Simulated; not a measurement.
# WO: energy against volume

Aim, for WO: follow energy and moments against volume.

Computed with an electronic-structure code (DFT PBE, scalar-relativistic, plane waves, PAW, unless a step's input says otherwise).

2 further runs of the same task are left out: 2 set aside as unsound or not needed.

### Step 1. The structure to begin with

The structure is hexagonal, space group P6_3/mmc (No. 194). Conventional cell: a = 2.775 Å, b = 2.775 Å, c = 6.527 Å, α = 90.00°, β = 90.00°, γ = 120.00°. W (site symmetry -3m) has 6 O at 2.29 Å as nearest neighbours. Around O (site symmetry -6m2) lie 6 W at 2.29 Å.

Structure file:

```cif
data_structure
_symmetry_space_group_name_H-M 'P 1'
_symmetry_Int_Tables_number 1
_cell_length_a 2.7747
_cell_length_b 2.7747
_cell_length_c 6.5271
_cell_angle_alpha 90.000
_cell_angle_beta 90.000
_cell_angle_gamma 120.000
_cell_volume 43.52
loop_
_atom_site_label
_atom_site_type_symbol
_atom_site_fract_x
_atom_site_fract_y
_atom_site_fract_z
_atom_site_occupancy
W1 W 0.00000 0.00000 0.00000 1
W2 W 0.00000 0.00000 0.50000 1
O1 O 0.33333 0.66667 0.25000 1
O2 O 0.66667 0.33333 0.75000 1
```

This cell was relaxed beforehand with the same method: volume 10.88 Å³/atom, gap on the mesh none (metal).

This is a hypothetical structure, made by putting the elements on a prototype's sites.

### Step 2. V/V0 = 1.06, start: large parallel starting moments

Contents of input.yaml:

```yaml
crystal:
  lattice:
    - [2.8291095349, 0.0, 0.0]
    - [-1.4145547674, 2.4500807273, 0.0]
    - [0.0, 0.0, 6.6551366137]
  atoms:
    - { symbol: W, position: [0.0, 0.0, 0.0], spin: 2.5 }
    - { symbol: W, position: [0.0, 0.0, 0.5], spin: 2.5 }
    - { symbol: O, position: [0.3333333333, 0.6666666667, 0.25] }
    - { symbol: O, position: [0.6666666667, 0.3333333333, 0.75] }
basis:
  ecutwfc: 420
kpoints:
  mp_grid: { grid: [18, 18, 8] }
hamiltonian:
  xc: pbe
scf:
  occupations: { method: gaussian, width: 0.1 }
  lower_state_search: "off"
output:
  forces: true
  stress: true
  eigenvalues: true
  populations: true
magnetization:
  spin_polarized: true
```

Started as:

```bash
$ dft run input.yaml --threads 1 --pin off --max-ram 2560MiB --backend cpu --events-out ev --progress --plain --runs-dir out
```

Output, cut to the lines that bear on the results:

```text
Warning: RAYON_NUM_THREADS=1 ignored (pool sized by the plan → 1); use --threads N
[...]
Pseudopotentials: kind: paw
Pseudopotential: W, paw, valence charge 14, recommended cutoff 420 eV (normal), W.paw
Pseudopotential: O, paw, valence charge 6, recommended cutoff 420 eV (normal), O.paw
Functional definition: PBE
[...]
Crystal: 4 atoms, lattice volume = 46.130 Å³
Basis set: ecut = 420 eV, 911 PW (Γ), exchange–correlation on 40×40×90 points (8 copies of the dense FFT grid, shifted against one another)
Bands: 27, of which v1, the nominal top of the filled ones, is band 20 counted from 1 (19 counted from 0)
Symmetry: 24 space group operations
Space group: P63/mmc (ITA 194), of the structure as read, at distance tolerance 3.6e-5 Å
Magnetic group: BNS 194.263 (UNI 1493), of the structure as read, at distance tolerance 3.6e-5 Å
k-points: 185 of 2592
[...]
Starting moments: Σ|m| = 5 μB on 2 of 4 sites
[...]
SCF iter   1: F=—  HF=-21900.703292 eV  |F-HF|=—  |Δ(HF+E_count)|=         —  Δρ=1.02e-1 (↑9.27e-2 ↓1.02e-1)  dr2=3.50e0  dr2_m=3.28e0  M=1.219 μB ∫|m|=1.446 μB  β_m=0.30  ethr=3.10e-3  ⟨swp⟩=5.4  Hψ=43656  notcnv=0
[...]
spin=Collinear: Kerker preconditioning applied to the charge; magnetization (m = ρ↑ − ρ↓) channel mixes plain (no charge-response kernel on spin).
[...]
spin-set hold released at iteration 7 (site moments contracting): the magnetisation degrees of freedom join the quasi-Newton model from the next iteration; the mixer history was flushed
[...]
SCF iter  15: F=-21900.861502 eV  HF=-21900.861502 eV  |F-HF|=3.64e-12  |Δ(HF+E_count)|=  2.80e-10  Δρ=1.08e-7 (↑8.16e-8 ↓1.08e-7)  dr2=3.10e-12  dr2_m=2.86e-12  M=-0.000 μB ∫|m|=0.000 μB  ethr=1.00e-12  ⟨swp⟩=1.0  Hψ=25291  notcnv=0
WARN: the starting moments were not kept: the SCF closed with an absolute magnetisation of 2.5e-6 μB, where they sum to 5 μB in size (2 sites). That is at most 0.1 of that sum. Measured as dr2_m measures the in/out step, that magnetisation stands 8.2e-13 eV from none, at or under the [...]
SCF converged after 15 iterations
Magnetization: -0.0000 μB (20.0000 up, 20.0000 down)
Absolute magnetization: 0.0000 μB (∫|ρ↑−ρ↓|, with the PAW one-centre terms)
Spin contamination: 0.0000 ħ² per cell (⟨S²⟩ above its minimum at these occupations)
Per-site moments (μB) at R_I (Å): [(-4.4796274121764314e-7, 0.9617648963412255), (-4.479627412282481e-7, 0.9617648963412253), (-6.6499487119118e-8, 0.9617648963412255), (-6.649948713136885e-8, 0.9617648963412253)]
Free energy (F): -21900.861502 eV
[...]
E sigma→0 (E₀):  -21900.854435 eV
Entropy (-TS):   -0.014133 eV (-3.533 meV/atom)
Fermi energy:    19.565083 eV
[...]
--- Forces (eV/Å), atoms counted from 1 ---
  atom   1  W     -0.00000000     0.00000000     0.00000000
  atom   2  W     -0.00000000    -0.00000000    -0.00000000
  atom   3  O      0.00000000     0.00000000     0.00000000
  atom   4  O     -0.00000000    -0.00000000     0.00000000
[...]
--- Stress (GPa, compression-positive) ---
      -15.383938      -0.000000       0.000000
        0.000000     -15.383938       0.000000
        0.000000      -0.000000     -12.338689
  P = ⅓ Tr σ = -14.3689 GPa (-143.689 kbar)
--- Band table (eV; the first three rows and the last of 370) ---
[... band rows left out ...]
[...]
--- Löwdin populations: 4 sites ---
  site symbol       q [e]    m [muB]
     0      W     13.2636    -0.0000
     1      W     13.2636    -0.0000
     2      O      6.6427    -0.0000
     3      O      6.6427    -0.0000
  spilling = 0.004686 (of n_electrons = 40.000000)
```

Run time: 50 s. Hardware: 1 thread of Arm Neoverse V1, shared host; peak memory 0.53 GiB.

Read-out: -5475.2136 eV/atom at zero smearing, pressure -14.37 GPa and no gap on the mesh. The moments have vanished. The log warns that the starting moments were lost.

### Step 3. V/V0 = 1.12, start: large parallel starting moments

input.yaml: that of step 2 with these lines changed.

```diff
@@ -2,5 +2,5 @@
   lattice:
-    - [2.8291095349, 0.0, 0.0]
-    - [-1.4145547674, 2.4500807273, 0.0]
-    - [0.0, 0.0, 6.6551366137]
+    - [2.8815123251, 0.0, 0.0]
+    - [-1.4407561626, 2.4954628749, 0.0]
+    - [0.0, 0.0, 6.778407814]
   atoms:
```

Started as:

```bash
$ dft run input.yaml --threads 1 --pin off --max-ram 2560MiB --backend cpu --events-out ev --progress --plain --runs-dir out
```

Output, cut to the lines that bear on the results:

```text
Warning: RAYON_NUM_THREADS=1 ignored (pool sized by the plan → 1); use --threads N
[...]
[... 4 set-up lines as earlier in the session ...]
[...]
Crystal: 4 atoms, lattice volume = 48.742 Å³
Basis set: ecut = 420 eV, 935 PW (Γ), exchange–correlation on 40×40×96 points (8 copies of the dense FFT grid, shifted against one another)
Bands: 27, of which v1, the nominal top of the filled ones, is band 20 counted from 1 (19 counted from 0)
[... 1 set-up line as earlier in the session ...]
Space group: P63/mmc (ITA 194), of the structure as read, at distance tolerance 3.7e-5 Å
Magnetic group: BNS 194.263 (UNI 1493), of the structure as read, at distance tolerance 3.7e-5 Å
k-points: 185 of 2592
[...]
Starting moments: Σ|m| = 5 μB on 2 of 4 sites
[...]
WARN: the starting moments were not kept: the SCF closed with an absolute magnetisation of 3.1e-6 μB, where they sum to 5 μB in size (2 sites). That is at most 0.1 of that sum. Measured as dr2_m measures the in/out step, that magnetisation stands 1.4e-12 eV from none, at or under the [...]
Per-site moments (μB) at R_I (Å): [(7.247548044536926e-7, 0.979579393627446), (7.247548044553261e-7, 0.979579393627446), (-2.8801120485270926e-7, 0.979579393627446), (-2.880112048681219e-7, 0.979579393627446)]
Free energy (F): -21900.537958 eV
[...]
E sigma→0 (E₀):  -21900.530410 eV
Entropy (-TS):   -0.015095 eV (-3.774 meV/atom)
Fermi energy:    18.206515 eV
[...]
--- Forces (eV/Å), atoms counted from 1 ---
  atom   1  W      0.00000000    -0.00000000     0.00000000
  atom   2  W      0.00000000    -0.00000000    -0.00000000
  atom   3  O      0.00000000     0.00000000     0.00000000
  atom   4  O      0.00000000    -0.00000000     0.00000000
[...]
--- Stress (GPa, compression-positive) ---
      -26.442956       0.000000       0.000000
        0.000000     -26.442956       0.000000
        0.000000       0.000000     -21.474542
  P = ⅓ Tr σ = -24.7868 GPa (-247.868 kbar)
--- Band table (eV; the first three rows and the last of 370) ---
[... band rows left out ...]
[...]
--- Löwdin populations: 4 sites ---
  site symbol       q [e]    m [muB]
     0      W     13.2478     0.0000
     1      W     13.2478     0.0000
     2      O      6.6562    -0.0000
     3      O      6.6562    -0.0000
  spilling = 0.004799 (of n_electrons = 40.000000)
```

Run time: 52 s. Hardware: 1 thread of Arm Neoverse V1, shared host; peak memory 0.55 GiB.

Result: -5475.1326 eV/atom at zero smearing, pressure -24.79 GPa and no gap on the mesh. The moments have vanished. The log warns that the starting moments were lost.

### Step 4. V/V0 = 1.2, start: large parallel starting moments

input.yaml: that of step 3 with these lines changed.

```diff
@@ -2,5 +2,5 @@
   lattice:
-    - [2.8815123251, 0.0, 0.0]
-    - [-1.4407561626, 2.4954628749, 0.0]
-    - [0.0, 0.0, 6.778407814]
+    - [2.9485481393, 0.0, 0.0]
+    - [-1.4742740697, 2.553517593, 0.0]
+    - [0.0, 0.0, 6.9361014261]
   atoms:
```

Started as:

```bash
$ dft run input.yaml --threads 1 --pin off --max-ram 2560MiB --backend cpu --events-out ev --progress --plain --runs-dir out
```

Output, cut to the lines that bear on the results:

```text
Warning: RAYON_NUM_THREADS=1 ignored (pool sized by the plan → 1); use --threads N
[...]
[... 4 set-up lines as earlier in the session ...]
[...]
Crystal: 4 atoms, lattice volume = 52.223 Å³
Basis set: ecut = 420 eV, 1031 PW (Γ), exchange–correlation on 40×40×96 points (8 copies of the dense FFT grid, shifted against one another)
Bands: 27, of which v1, the nominal top of the filled ones, is band 20 counted from 1 (19 counted from 0)
[... 2 set-up lines as earlier in the session ...]
Magnetic group: BNS 194.263 (UNI 1493), of the structure as read, at distance tolerance 3.7e-5 Å
k-points: 185 of 2592
[...]
Starting moments: Σ|m| = 5 μB on 2 of 4 sites
[...]
WARN: the starting moments were not kept: the SCF closed with an absolute magnetisation of 9.6e-6 μB, where they sum to 5 μB in size (2 sites). That is at most 0.1 of that sum. Measured as dr2_m measures the in/out step, that magnetisation stands 1.1e-11 eV from none, at or under the [...]
Per-site moments (μB) at R_I (Å): [(-5.535422044889632e-7, 1.002368434530986), (-5.535422044899849e-7, 1.002368434530986), (-7.840695721682151e-7, 1.002368434530986), (-7.840695722646935e-7, 1.002368434530986)]
Free energy (F): -21899.888366 eV
[...]
E sigma→0 (E₀):  -21899.880103 eV
Entropy (-TS):   -0.016525 eV (-4.131 meV/atom)
Fermi energy:    16.596209 eV
[...]
--- Forces (eV/Å), atoms counted from 1 ---
  atom   1  W      0.00000000     0.00000000    -0.00000000
  atom   2  W      0.00000000    -0.00000000     0.00000000
  atom   3  O     -0.00000000     0.00000000     0.00000000
  atom   4  O      0.00000000    -0.00000000     0.00000000
[...]
--- Stress (GPa, compression-positive) ---
      -36.430090      -0.000000       0.000000
       -0.000000     -36.430090       0.000000
        0.000000       0.000000     -30.013743
  P = ⅓ Tr σ = -34.2913 GPa (-342.913 kbar)
--- Band table (eV; the first three rows and the last of 370) ---
[... band rows left out ...]
[...]
--- Löwdin populations: 4 sites ---
  site symbol       q [e]    m [muB]
     0      W     13.2310    -0.0000
     1      W     13.2310    -0.0000
     2      O      6.6699    -0.0000
     3      O      6.6699    -0.0000
  spilling = 0.004953 (of n_electrons = 40.000000)
```

Run time: 60 s. Hardware: 1 thread of Arm Neoverse V1, shared host; peak memory 0.56 GiB.

Result: -5474.9700 eV/atom at zero smearing, pressure -34.29 GPa and no gap on the mesh. The moments have vanished. The log warns that the starting moments were lost.

### Step 5. V/V0 = 1.3, start: large parallel starting moments

input.yaml: that of step 4 with these lines changed.

```diff
@@ -2,5 +2,5 @@
   lattice:
-    - [2.9485481393, 0.0, 0.0]
-    - [-1.4742740697, 2.553517593, 0.0]
-    - [0.0, 0.0, 6.9361014261]
+    - [3.0282769536, 0.0, 0.0]
+    - [-1.5141384768, 2.6225647715, 0.0]
+    - [0.0, 0.0, 7.1236537794]
   atoms:
```

Started as:

```bash
$ dft run input.yaml --threads 1 --pin off --max-ram 2560MiB --backend cpu --events-out ev --progress --plain --runs-dir out
```

Output, cut to the lines that bear on the results:

```text
Warning: RAYON_NUM_THREADS=1 ignored (pool sized by the plan → 1); use --threads N
[...]
[... 4 set-up lines as earlier in the session ...]
[...]
Crystal: 4 atoms, lattice volume = 56.575 Å³
Basis set: ecut = 420 eV, 1079 PW (Γ), exchange–correlation on 48×48×96 points (8 copies of the dense FFT grid, shifted against one another)
Bands: 27, of which v1, the nominal top of the filled ones, is band 20 counted from 1 (19 counted from 0)
[... 1 set-up line as earlier in the session ...]
Space group: P63/mmc (ITA 194), of the structure as read, at distance tolerance 3.8e-5 Å
Magnetic group: BNS 194.263 (UNI 1493), of the structure as read, at distance tolerance 3.8e-5 Å
k-points: 185 of 2592
[...]
Starting moments: Σ|m| = 5 μB on 2 of 4 sites
[...]
WARN: the starting moments were not kept: the SCF closed with an absolute magnetisation of 1.3e-5 μB, where they sum to 5 μB in size (2 sites). That is at most 0.1 of that sum. Measured as dr2_m measures the in/out step, that magnetisation stands 1.9e-11 eV from none, at or under the [...]
Per-site moments (μB) at R_I (Å): [(4.0061429262567845e-6, 1.0294725016706576), (4.006142926256283e-6, 1.0294725016706574), (-3.1443417683110576e-7, 1.0294725016706576), (-3.14434176786989e-7, 1.0294725016706574)]
Free energy (F): -21898.851705 eV
[...]
E sigma→0 (E₀):  -21898.841778 eV
Entropy (-TS):   -0.019853 eV (-4.963 meV/atom)
Fermi energy:    14.844601 eV
[...]
--- Forces (eV/Å), atoms counted from 1 ---
  atom   1  W     -0.00000000     0.00000000     0.00000000
  atom   2  W     -0.00000000    -0.00000000     0.00000000
  atom   3  O     -0.00000000     0.00000000     0.00000000
  atom   4  O     -0.00000000    -0.00000000    -0.00000000
[...]
--- Stress (GPa, compression-positive) ---
      -43.564899       0.000000       0.000000
        0.000000     -43.564899       0.000000
        0.000000       0.000000     -36.832548
  P = ⅓ Tr σ = -41.3208 GPa (-413.208 kbar)
--- Band table (eV; the first three rows and the last of 370) ---
[... band rows left out ...]
[...]
--- Löwdin populations: 4 sites ---
  site symbol       q [e]    m [muB]
     0      W     13.2158     0.0000
     1      W     13.2158     0.0000
     2      O      6.6814    -0.0000
     3      O      6.6814    -0.0000
  spilling = 0.005138 (of n_electrons = 40.000000)
```

Run time: 66 s. Hardware: 1 thread of Arm Neoverse V1, shared host; peak memory 0.59 GiB.

Result: -5474.7104 eV/atom at zero smearing, pressure -41.32 GPa and no gap on the mesh. The moments have vanished. The log warns that the starting moments were lost.

### Step 6. The sweep of the volume side by side

The cell is scaled evenly at fixed fractional positions; V0 is the volume of the base cell. Start: large parallel starting moments.

```tsv
V/V0	energy above the lowest (meV/atom)	pressure (GPa)
1.06	0.00	-14.4
1.12	81.0	-24.8
1.20	244	-34.3
1.30	503	-41.3
```

### Step 7. Outcome

| quantity | value |
| --- | --- |
| lowest point, start “large parallel starting moments” | V/V0 = 1.06 |

**Reading.** For the start “large parallel starting moments” the lowest point lies at V/V0 = 1.06, the smallest volume tried; all points are expanded cells, and the minimum lies below them. From this start no run keeps a moment; that shows where this start leads, and other orders were not tried at these volumes. The runs treat W without spin-orbit coupling.
